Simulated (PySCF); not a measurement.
# C₄H₄F₂N₂O₂: a tour of settings

Aim: see how C₄H₄F₂N₂O₂ (`OCc1nc(C(F)F)no1`) answers to the choice of functional, basis, grid and SCF options.

Computed with PySCF 2.14.0, with density-fitted response routines of our own, on a single molecule, in the gas phase or a continuum. Atoms are numbered from 0 throughout.

## 1. The starting structure

14 atoms, charge 0, multiplicity 1; geometry from: GFN2-xTB.

Bonds of the start (Å): O0–C1 1.39, C1–C2 1.49, C2–N3 1.30, N3–C4 1.36, C4–C5 1.49, C5–F6 1.35, C5–F7 1.35, C4–N8 1.30, N8–O9 1.35, O9–C2 1.34, O0–H10 0.97, C1–H11 1.09, C1–H12 1.11, C5–H13 1.10.

## 2. NMR shieldings: PBE0/pcSseg-1

The job: settings as JSON, then the geometry in Å.

```
{"job": {"kind": "nmr", "xc": "PBE0", "basis": "pcSseg-1"}, "charge": 0, "multiplicity": 1}
O      2.592587     0.321201    -1.274329
C      2.315187    -0.314644    -0.066547
C      0.891264    -0.173082     0.335923
N     -0.102097     0.094397    -0.460633
C     -1.170959     0.085465     0.376624
C     -2.580219     0.339127    -0.049993
F     -2.679799     1.506185    -0.719850
F     -3.005741    -0.630432    -0.891026
N     -0.851588    -0.177823     1.612451
O      0.489634    -0.347728     1.598471
H      1.850448     0.193338    -1.879536
H      2.961173     0.128068     0.697905
H      2.543575    -1.394573    -0.120975
H     -3.254143     0.370030     0.819350
```

With the program's defaults for keys left out, this is: GIAO PBE0/pcSseg-1 NMR shielding, non-relativistic, gas phase.

Started as:

```bash
$ OMP_NUM_THREADS=1 python probes_run.py task.json out
```

The driver reads the jobs from task.json and runs them one after another.

Log:

```text
coarse grid: 13296 points
cycle   1  E = -613.4526856262  dE =  2.054e+00  |g| = 9.841e-01  |ddm| = 3.611e+00
cycle   2  E = -613.2641459234  dE =  1.885e-01  |g| = 1.457e+00  |ddm| = 1.569e+00
cycle   3  E = -613.6203512427  dE = -3.562e-01  |g| = 8.636e-02  |ddm| = 9.840e-01
cycle   4  E = -613.6211534196  dE = -8.022e-04  |g| = 5.348e-02  |ddm| = 8.067e-02
cycle   5  E = -613.6216692183  dE = -5.158e-04  |g| = 1.891e-02  |ddm| = 4.625e-02
cycle   6  E = -613.6217336160  dE = -6.440e-05  |g| = 6.905e-03  |ddm| = 1.758e-02
cycle   7  E = -613.6217435301  dE = -9.914e-06  |g| = 1.606e-03  |ddm| = 5.368e-03
final grid: 133928 points
cycle   8  E = -613.7115177096  dE = -4.217e-05  |g| = 1.211e-02  |ddm| = 2.878e-02
cycle   9  E = -613.7114778403  dE =  3.987e-05  |g| = 1.954e-02  |ddm| = 1.696e-02
cycle  10  E = -613.7115427228  dE = -6.488e-05  |g| = 2.201e-03  |ddm| = 1.070e-02
cycle  11  E = -613.7115436475  dE = -9.247e-07  |g| = 5.941e-04  |ddm| = 1.760e-03
cycle  12  E = -613.7115437109  dE = -6.349e-08  |g| = 2.023e-04  |ddm| = 5.545e-04
cycle  13  E = -613.7115437185  dE = -7.577e-09  |g| = 8.410e-05  |ddm| = 1.869e-04
cycle  14  E = -613.7115437199  dE = -1.364e-09  |g| = 1.850e-05  |ddm| = 6.592e-05
cycle  15  E = -613.7115437199  dE = -5.730e-11  |g| = 7.423e-06  |ddm| = 1.591e-05
converged SCF energy = -613.7115437199

GIAO shielding tensors (ppm)
atom      isotropic    diamagn.    paramagn.     s11        s22        s33       span
  0 O      321.349     387.295     -65.946    273.657    299.638    390.752    117.095
  1 C      125.562     240.015    -114.454    104.586    112.698    159.402     54.816
  2 C       -3.812     264.092    -267.903    -72.997    -12.764     74.326    147.322
  3 N       -4.232     330.655    -334.888   -174.980    -62.993    225.275    400.255
  4 C       16.078     261.645    -245.567    -79.605     28.660     99.179    178.784
  5 C       72.527     228.430    -155.903     53.727     72.256     91.598     37.871
  6 F      310.656     470.277    -159.621    205.210    330.031    396.726    191.516
  7 F      305.404     469.899    -164.495    196.769    327.801    391.641    194.872
  8 N     -136.644     323.342    -459.986   -352.407   -117.424     59.898    412.304
  9 O      -67.393     402.771    -470.164   -208.119   -113.809    119.749    327.868
 10 H       29.697      32.545      -2.848     19.341     27.982     41.769     22.427
 11 H       26.384      26.428      -0.044     21.480     26.367     31.306      9.827
 12 H       26.340      26.834      -0.494     21.507     26.142     31.370      9.863
 13 H       24.543      24.446       0.097     22.248     22.900     28.480      6.232
```

It took 79 s on 1 thread, shared host.

The references, computed at this level on geometries of the same kind, shield at (ppm): 1H TMS 31.72, 13C TMS 186.9, 19F CFCl3 170.9, 15N NH3 267.7, 17O H2O 336.1. Their shielding less the atom's gives the shift. The references are single molecules in the gas phase, so shifts against H2O, NH3, PH3, H3PO4 or CFCl3 are not on the usual liquid scales and can be off by tens of ppm. Atoms listed in one row are averaged.

```
   atoms                                               environment  σ (ppm)  δ (ppm)  δ scaled to CDCl3
      C2       substituted aromatic carbon next to the ring oxygen     -3.8    190.7              184.2
      C4       substituted aromatic carbon next to a ring nitrogen     16.1    170.8              164.8
      C5                 sp3 CH bonded to 2 F, on an aromatic ring     72.5    114.4              109.7
      C1                  sp3 CH2 bonded to O, on an aromatic ring    125.6     61.4               58.0
     H13  hydrogen on an sp3 CH bonded to 2 F, on an aromatic ring    24.54     7.17               6.87
H11, H12   hydrogen on an sp3 CH2 bonded to O, on an aromatic ring    26.36     5.35               5.15
     H10                             hydrogen on an alcohol oxygen    29.70     2.02                  –
      O9                                      aromatic ring oxygen    -67.4    403.5                  –
      O0                                            alcohol oxygen    321.3     14.7                  –
      N8                        pyridine-type nitrogen of an azole   -136.6    404.4                  –
      N3                        pyridine-type nitrogen of an azole     -4.2    272.0                  –
  F6, F7                                   fluorine of a CF2 group    308.0   -137.1                  –
```

The scaled column applies a straight-line fit of computed shieldings to shifts measured in CDCl3, and one for carbons that bear F (root-mean-square error 0.16 ppm for H, 1.9 ppm for C).

The run also stored atomic charges by several schemes (e):

```
 atoms  Mulliken    IAO  Hirshfeld  ESP fit
    O0     -0.44  -0.53      -0.22    -0.53
    C1      0.20  -0.06       0.01     0.00
    C2      0.27   0.31       0.15     0.63
    N3     -0.45  -0.34      -0.19    -0.65
    C4      0.09   0.17       0.07     0.61
    C5      0.65   0.44       0.15     0.16
F6, F7     -0.29  -0.29      -0.10    -0.17
    N8     -0.11  -0.13      -0.11    -0.41
    O9     -0.28  -0.14      -0.02    -0.15
```

Mayer bond orders: O0–C1 1.01, C1–C2 1.01, C2–N3 1.60, N3–C4 1.27, C4–C5 0.94, C5–F6 0.98, C5–F7 0.97, C4–N8 1.66, N8–O9 0.99, O9–C2 1.09.

Ring of atoms C2, N3, C4, N8, O9: NICS(0) -10.7, NICS(1) -10.9, NICS(1)zz -27.0 ppm (means of both faces).

## 3. TDDFT and polarisability: PBE0/def2-SVPD

Settings changed since step 2:

```diff
@@ -1,2 +1,2 @@
-{"job": {"kind": "nmr", "xc": "PBE0", "basis": "pcSseg-1"}, "charge": 0, "multiplicity": 1}
+{"job": {"kind": "uv", "xc": "PBE0", "basis": "def2-SVPD", "nstates": 6, "ntriplets": 2}, "charge": 0, "multiplicity": 1}
 O      2.592587     0.321201    -1.274329
```

Method: TDDFT PBE0/def2-SVPD, vertical, gas phase, core orbitals frozen in the response.

Log:

```text
coarse grid: 13296 points
cycle   1  E = -613.1064113175  dE =  1.972e+00  |g| = 9.205e-01  |ddm| = 5.528e+00
cycle   2  E = -612.9148668522  dE =  1.915e-01  |g| = 1.394e+00  |ddm| = 2.695e+00
cycle   3  E = -613.2635484234  dE = -3.487e-01  |g| = 8.519e-02  |ddm| = 1.587e+00
cycle   4  E = -613.2645492298  dE = -1.001e-03  |g| = 4.276e-02  |ddm| = 1.492e-01
cycle   5  E = -613.2648479515  dE = -2.987e-04  |g| = 2.017e-02  |ddm| = 7.072e-02
cycle   6  E = -613.2649309890  dE = -8.304e-05  |g| = 5.494e-03  |ddm| = 3.117e-02
cycle   7  E = -613.2649371611  dE = -6.172e-06  |g| = 1.766e-03  |ddm| = 9.938e-03
final grid: 133928 points
cycle   8  E = -613.3539070203  dE = -3.603e-05  |g| = 1.148e-02  |ddm| = 9.967e-02
cycle   9  E = -613.3538713318  dE =  3.569e-05  |g| = 1.823e-02  |ddm| = 2.792e-02
cycle  10  E = -613.3539312131  dE = -5.988e-05  |g| = 1.911e-03  |ddm| = 1.725e-02
cycle  11  E = -613.3539319347  dE = -7.216e-07  |g| = 5.385e-04  |ddm| = 2.821e-03
cycle  12  E = -613.3539319900  dE = -5.538e-08  |g| = 1.776e-04  |ddm| = 9.588e-04
cycle  13  E = -613.3539319961  dE = -6.043e-09  |g| = 7.417e-05  |ddm| = 3.539e-04
cycle  14  E = -613.3539319972  dE = -1.129e-09  |g| = 1.988e-05  |ddm| = 1.178e-04
cycle  15  E = -613.3539319973  dE = -7.458e-11  |g| = 6.523e-06  |ddm| = 3.004e-05
converged SCF energy = -613.3539319973

Static polarisability (au): isotropic 67.931, principal 50.287 67.224 86.281

Singlet excitations
state   eV       nm        f      main configurations
  1   6.0085    206.3   0.00340   H-2->L 0.47, H-1->L 0.30, H->L 0.22
  2   6.2735    197.6   0.03151   H->L 0.66, H-2->L 0.31
  3   7.0217    176.6   0.11138   H-1->L 0.56, H-2->L 0.17, H-3->L 0.11
  4   7.1691    172.9   0.01072   H-3->L 0.54, H-2->L+1 0.12, H->L+1 0.10
  5   7.3930    167.7   0.02355   H->L+1 0.63, H-3->L 0.13, H-4->L 0.11
  6   7.4485    166.5   0.00502   H-2->L+1 0.37, H-1->L+1 0.34, H-3->L 0.14

Triplet excitations (Tamm-Dancoff, eV): 4.5631 5.4139
```

Run time: 2 min. Hardware: 1 thread, shared host.

The orbitals next to the gap, with their largest atomic shares:

```
orbital      eV                      atoms
 HOMO−3  -10.49  N8 29 %, N3 23 %, O9 17 %
 HOMO−2   -9.49   N3 39 %, N8 27 %, O0 8 %
 HOMO−1   -9.24  N8 28 %, O0 22 %, N3 14 %
   HOMO   -8.78  O0 45 %, C1 13 %, N8 11 %
   LUMO   -1.50  N8 24 %, C2 20 %, O9 17 %
 LUMO+1   -0.22  N3 25 %, C4 16 %, C2 16 %
 LUMO+2    0.42  C1 19 %, C2 18 %, O0 10 %
```

With each of the 6 states as a Gaussian band of 0.4 eV half-width at 1/e, the curve within the window shown has maxima at 175 nm (ε 5,500) L/(mol cm). Beyond the last state computed it falls off for lack of states. The curve at chosen wavelengths:

nm, ε (L/mol/cm) and a bar:
```
      160        768 ####
      163       1558 #########
      166       2666 ###############
      168       3505 ####################
      171       4673 ##########################
      174       5375 ##############################
      177       5343 ##############################
      179       4930 ############################
      182       3963 ######################
      185       2954 ################
      188       2203 ############
      190       1893 ##########
      193       1654 #########
      196       1552 #########
      199       1454 ########
      201       1356 #######
      204       1154 ######
      207        913 #####
      210        673 ####
      212        530 ###
      215        351 ##
      218        221 #
      221        132 #
      223         92 
      226         51 
      229         28
```

Further results of this job:

```
           property  computed
  dipole moment (D)      1.84
polarisability (Å³)     10.07
 HOMO–LUMO gap (eV)      7.28
      −ε(HOMO) (eV)      8.78
```

## 4. Ultraviolet spectrum: revPBE/6-31++G**

Settings changed since step 3:

```diff
@@ -1,2 +1,2 @@
-{"job": {"kind": "uv", "xc": "PBE0", "basis": "def2-SVPD", "nstates": 6, "ntriplets": 2}, "charge": 0, "multiplicity": 1}
+{"job": {"kind": "uv", "xc": "revPBE", "basis": "6-31++G**", "nstates": 25, "ntriplets": 2, "tda": false, "scf": {"guess": "huckel"}}, "charge": 0, "multiplicity": 1}
 O      2.592587     0.321201    -1.274329
```

Method: TDDFT revPBE/6-31++G**, vertical, gas phase, core orbitals frozen in the response.

Log:

```text
final grid: 133928 points
cycle   1  E = -595.8696870358  dE =  1.441e+01  |g| = 9.095e+00  |ddm| = 2.904e+01
cycle   2  E = -538.9901298929  dE =  5.688e+01  |g| = 9.895e+00  |ddm| = 1.833e+04
cycle   3  E = -535.6724362500  dE =  3.318e+00  |g| = 1.303e+01  |ddm| = 1.818e+04
cycle   4  E = -608.1616197057  dE = -7.249e+01  |g| = 4.534e+00  |ddm| = 2.059e+02
cycle   5  E = -559.5895582130  dE =  4.857e+01  |g| = 9.539e+00  |ddm| = 1.344e+02
cycle   6  E = -613.5447173832  dE = -5.396e+01  |g| = 1.801e+00  |ddm| = 1.379e+02
cycle   7  E = -613.7021255869  dE = -1.574e-01  |g| = 1.500e+00  |ddm| = 1.702e+01
cycle   8  E = -614.2221267041  dE = -5.200e-01  |g| = 4.085e-01  |ddm| = 1.934e+01
cycle   9  E = -614.2408612958  dE = -1.873e-02  |g| = 2.936e-01  |ddm| = 1.449e+00
cycle  10  E = -614.2574048878  dE = -1.654e-02  |g| = 9.337e-02  |ddm| = 5.960e-01
cycle  11  E = -614.2590601779  dE = -1.655e-03  |g| = 5.357e-02  |ddm| = 4.239e-01
cycle  12  E = -614.2594777868  dE = -4.176e-04  |g| = 2.158e-02  |ddm| = 1.303e-01
cycle  13  E = -614.2595597808  dE = -8.199e-05  |g| = 1.102e-02  |ddm| = 5.723e-02
cycle  14  E = -614.2595872227  dE = -2.744e-05  |g| = 2.038e-03  |ddm| = 2.116e-02
cycle  15  E = -614.2595880559  dE = -8.332e-07  |g| = 7.431e-04  |ddm| = 5.808e-03
cycle  16  E = -614.2595881204  dE = -6.455e-08  |g| = 5.099e-04  |ddm| = 2.469e-03
cycle  17  E = -614.2595881704  dE = -4.996e-08  |g| = 1.369e-04  |ddm| = 1.433e-03
cycle  18  E = -614.2595881736  dE = -3.268e-09  |g| = 7.346e-05  |ddm| = 5.252e-04
cycle  19  E = -614.2595881747  dE = -1.046e-09  |g| = 1.448e-05  |ddm| = 1.451e-04
cycle  20  E = -614.2595881747  dE = -2.251e-11  |g| = 1.116e-05  |ddm| = 4.517e-05
converged SCF energy = -614.2595881747

Static polarisability (au): isotropic 69.359, principal 50.243 69.003 88.830

Singlet excitations
state   eV       nm        f      main configurations
  1   4.7459    261.2   0.00452   H->L 0.98
  2   5.4699    226.7   0.00431   H-1->L 0.83, H-2->L 0.14
  3   5.8639    211.4   0.01241   H->L+1 0.98
  4   6.2989    196.8   0.00158   H->L+2 0.90
  5   6.3190    196.2   0.01400   H-3->L 0.80, H->L+2 0.09
  6   6.4629    191.8   0.05431   H-4->L 0.47, H-2->L 0.22
  7   6.5869    188.2   0.01400   H-1->L+1 0.49, H-2->L 0.19
  8   6.7592    183.4   0.02836   H-2->L+1 0.19, H-1->L+1 0.18, H-4->L 0.16
  9   6.7804    182.9   0.01446   H->L+3 0.70, H->L+4 0.22
 10   6.8756    180.3   0.01454   H-1->L+2 0.28, H-2->L+1 0.27, H-5->L 0.21
 11   6.8990    179.7   0.03169   H->L+4 0.75, H->L+3 0.17
 12   6.9867    177.5   0.00326   H-1->L+2 0.64, H-4->L 0.12, H-2->L+1 0.09
 13   7.1299    173.9   0.00517   H-2->L+2 0.81, H-5->L 0.08
 14   7.1754    172.8   0.02151   H-6->L 0.69, H-2->L 0.09
 15   7.2226    171.7   0.01728   H->L+5 0.97
 16   7.3988    167.6   0.01159   H-1->L+3 0.87
 17   7.4560    166.3   0.01575   H->L+6 0.54, H-7->L 0.21, H-3->L+1 0.09
 18   7.4711    166.0   0.03589   H->L+6 0.39, H-3->L+1 0.23, H-7->L 0.19
 19   7.5117    165.1   0.00914   H-3->L+1 0.62, H-7->L 0.27
 20   7.5202    164.9   0.02608   H-1->L+4 0.81
 21   7.6018    163.1   0.00802   H-2->L+3 0.83
 22   7.6611    161.8   0.00380   H->L+7 0.92
 23   7.6711    161.6   0.01622   H-2->L+4 0.58, H-4->L+1 0.16
 24   7.7275    160.4   0.01136   H-4->L+1 0.59, H-2->L+4 0.25
 25   7.8342    158.3   0.07237   H-1->L+5 0.41, H-9->L 0.09

Triplet excitations (Tamm-Dancoff, eV): 4.5054 4.7716
```

Wall time 3.4 min (1 thread, shared host).

This run: HOMO -7.00 eV, LUMO -2.34 eV; lowest singlet 4.75 eV.

## 5. Shielding tensors: PBE0/pcSseg-1 in benzene

Settings changed since step 4:

```diff
@@ -1,2 +1,2 @@
-{"job": {"kind": "uv", "xc": "revPBE", "basis": "6-31++G**", "nstates": 25, "ntriplets": 2, "tda": false, "scf": {"guess": "huckel"}}, "charge": 0, "multiplicity": 1}
+{"job": {"kind": "nmr", "xc": "PBE0", "basis": "pcSseg-1", "solvent": "benzene", "pop": false}, "charge": 0, "multiplicity": 1}
 O      2.592587     0.321201    -1.274329
```

Method: GIAO PBE0/pcSseg-1 NMR shielding, non-relativistic, IEF-PCM benzene.

Log:

```text
coarse grid: 13296 points
cycle   1  E = -613.4640733735  dE =  2.043e+00  |g| = 9.724e-01  |ddm| = 3.611e+00
cycle   2  E = -613.2921716245  dE =  1.719e-01  |g| = 1.416e+00  |ddm| = 1.479e+00
cycle   3  E = -613.6267085263  dE = -3.345e-01  |g| = 8.784e-02  |ddm| = 9.176e-01
cycle   4  E = -613.6275034774  dE = -7.950e-04  |g| = 5.640e-02  |ddm| = 8.240e-02
cycle   5  E = -613.6280843170  dE = -5.808e-04  |g| = 1.711e-02  |ddm| = 4.548e-02
cycle   6  E = -613.6281354742  dE = -5.116e-05  |g| = 6.323e-03  |ddm| = 1.544e-02
cycle   7  E = -613.6281437839  dE = -8.310e-06  |g| = 1.381e-03  |ddm| = 4.790e-03
final grid: 133928 points
cycle   8  E = -613.7178951542  dE = -4.133e-05  |g| = 1.238e-02  |ddm| = 2.876e-02
cycle   9  E = -613.7178529757  dE =  4.218e-05  |g| = 2.005e-02  |ddm| = 1.726e-02
cycle  10  E = -613.7179214707  dE = -6.850e-05  |g| = 2.067e-03  |ddm| = 1.082e-02
cycle  11  E = -613.7179222805  dE = -8.099e-07  |g| = 5.310e-04  |ddm| = 1.586e-03
cycle  12  E = -613.7179223300  dE = -4.944e-08  |g| = 1.849e-04  |ddm| = 4.911e-04
cycle  13  E = -613.7179223364  dE = -6.394e-09  |g| = 7.469e-05  |ddm| = 1.669e-04
cycle  14  E = -613.7179223374  dE = -1.069e-09  |g| = 1.561e-05  |ddm| = 5.657e-05
cycle  15  E = -613.7179223375  dE = -3.956e-11  |g| = 6.314e-06  |ddm| = 1.327e-05
converged SCF energy = -613.7179223375

GIAO shielding tensors (ppm)
atom      isotropic    diamagn.    paramagn.     s11        s22        s33       span
  0 O      324.255     388.093     -63.838    276.781    303.243    392.741    115.960
  1 C      125.449     240.171    -114.722    104.512    112.829    159.006     54.494
  2 C       -4.956     263.747    -268.703    -74.100    -14.939     74.171    148.271
  3 N       -1.159     331.233    -332.392   -167.754    -61.256    225.532    393.286
  4 C       16.020     261.444    -245.423    -79.214     28.134     99.141    178.356
  5 C       72.385     228.504    -156.119     54.040     71.743     91.373     37.333
  6 F      313.707     470.545    -156.839    207.879    332.335    400.906    193.027
  7 F      308.494     470.164    -161.670    199.454    330.141    395.887    196.433
  8 N     -132.573     323.959    -456.532   -343.106   -116.176     61.562    404.668
  9 O      -65.427     402.817    -468.244   -205.101   -111.197    120.017    325.119
 10 H       29.487      32.519      -3.032     19.057     27.645     41.759     22.702
 11 H       26.251      26.257      -0.006     21.286     26.240     31.226      9.940
 12 H       26.215      26.631      -0.417     21.364     26.007     31.273      9.909
 13 H       24.403      24.228       0.175     22.040     22.792     28.377      6.337
```

Wall time 75 s (1 thread, shared host).

This run: δ C2 192.3, C4 171.3, C5 115.0, C1 61.9, H13 7.30, H11 5.47 ppm (means over like atoms).

[end of part 1 of 2]
